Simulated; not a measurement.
Debugging energies of removing a hydrogen of BClH5NSi, SMILES BN[SiH2]Cl (the Python package of the program (0.2.0)).

The script, `bclh5nsi_bde.py`:
```python
"""X-H bond energies of BClH5NSi without relaxation."""

import dft as az
from ase import Atoms


def single_point(molecule, charge=0, unpaired=0):
    calc = molecule.calculation().basis(gaussian="pcseg-2").functional("CAM-B3LYP")
    if charge:
        calc = calc.charge(charge)
    if unpaired:
        calc = calc.spin("collinear", total=unpaired)
    report = calc.run(threads=1, backend="cpu").report()
    if report["published_state_doubts"]:
        print("  doubts:", report["published_state_doubts"])
    return report["free_energy_ev"]

def without(molecule, index):
    rest = az.Crystal.molecule()
    for i, site in enumerate(molecule.cartesian_sites):
        if i != index:
            rest = rest.atom(site.symbol, site.position_ang)
    return rest

atoms = Atoms(["B", "N", "Si", "Cl", "H", "H", "H", "H", "H"], positions=[
    (-0.2889, 1.4581, 0.0569),
    (0.6932, 0.4285, 0.3592),
    (0.0607, -1.1127, -0.3284),
    (1.5256, -2.6329, 0.1288),
    (-0.533, 1.8212, -1.0919),
    (-0.9036, 2.0768, 0.9189),
    (0.7474, 0.3208, 1.4023),
    (-1.1753, -1.4234, 0.27),
    (-0.0375, -0.9827, -1.7329),
])
bclh5nsi = az.Crystal.molecule_from_ase(atoms)

whole = single_point(bclh5nsi, 0)
hydrogen = single_point(az.Crystal.molecule().atom("H", (0, 0, 0)), 0, 1)
print(f"E(molecule) = {whole:.5f} eV, E(H) = {hydrogen:.5f} eV")
for index in [5, 6, 8]:
    radical = single_point(without(bclh5nsi, index), 0, 1)
    print(f"H{index}: homolysis {(radical + hydrogen - whole):.3f} eV")
    anion = single_point(without(bclh5nsi, index), -1)
    print(f"H{index}: loss of a proton {(anion - whole):.3f} eV")
```

```console
$ python bclh5nsi_bde.py
Traceback (most recent call last):
  File "bclh5nsi_bde.py", line 38, in <module>
    whole = single_point(bclh5nsi, 0)
  File "bclh5nsi_bde.py", line 13, in single_point
    report = calc.run(threads=1, backend="cpu").report()
TypeError: 'dict' object is not callable
$ echo $?
1
```

What is wrong, and how is it mended?

The fault: report is a dict, not a method. The change:

```diff
--- before
+++ after
@@ -12,3 +12,3 @@
         calc = calc.spin("collinear", total=unpaired)
-    report = calc.run(threads=1, backend="cpu").report()
+    report = calc.run(threads=1, backend="cpu").report
     if report["published_state_doubts"]:
```

After the fix:

Running `python bclh5nsi_bde.py` prints:
```text
E(molecule) = -22651.39638 eV, E(H) = -13.57911 eV
H5: homolysis 4.697 eV
H5: loss of a proton 18.315 eV
H6: homolysis 4.677 eV
H6: loss of a proton 15.996 eV
H8: homolysis 4.200 eV
H8: loss of a proton 16.413 eV
```

What to keep in mind:
- Total energies depend on the basis set; only differences at equal settings carry meaning.
- The geometry is a force-field or estimated start, not a minimum of this method, and the basis set is short of its limit. All parts are taken at fixed geometry, without zero-point energy.
- Anions want diffuse functions, which this basis lacks.
- The whole script took 57 s on 1 thread of Arm Neoverse V2, on a shared host, peak memory 0.6 GiB.
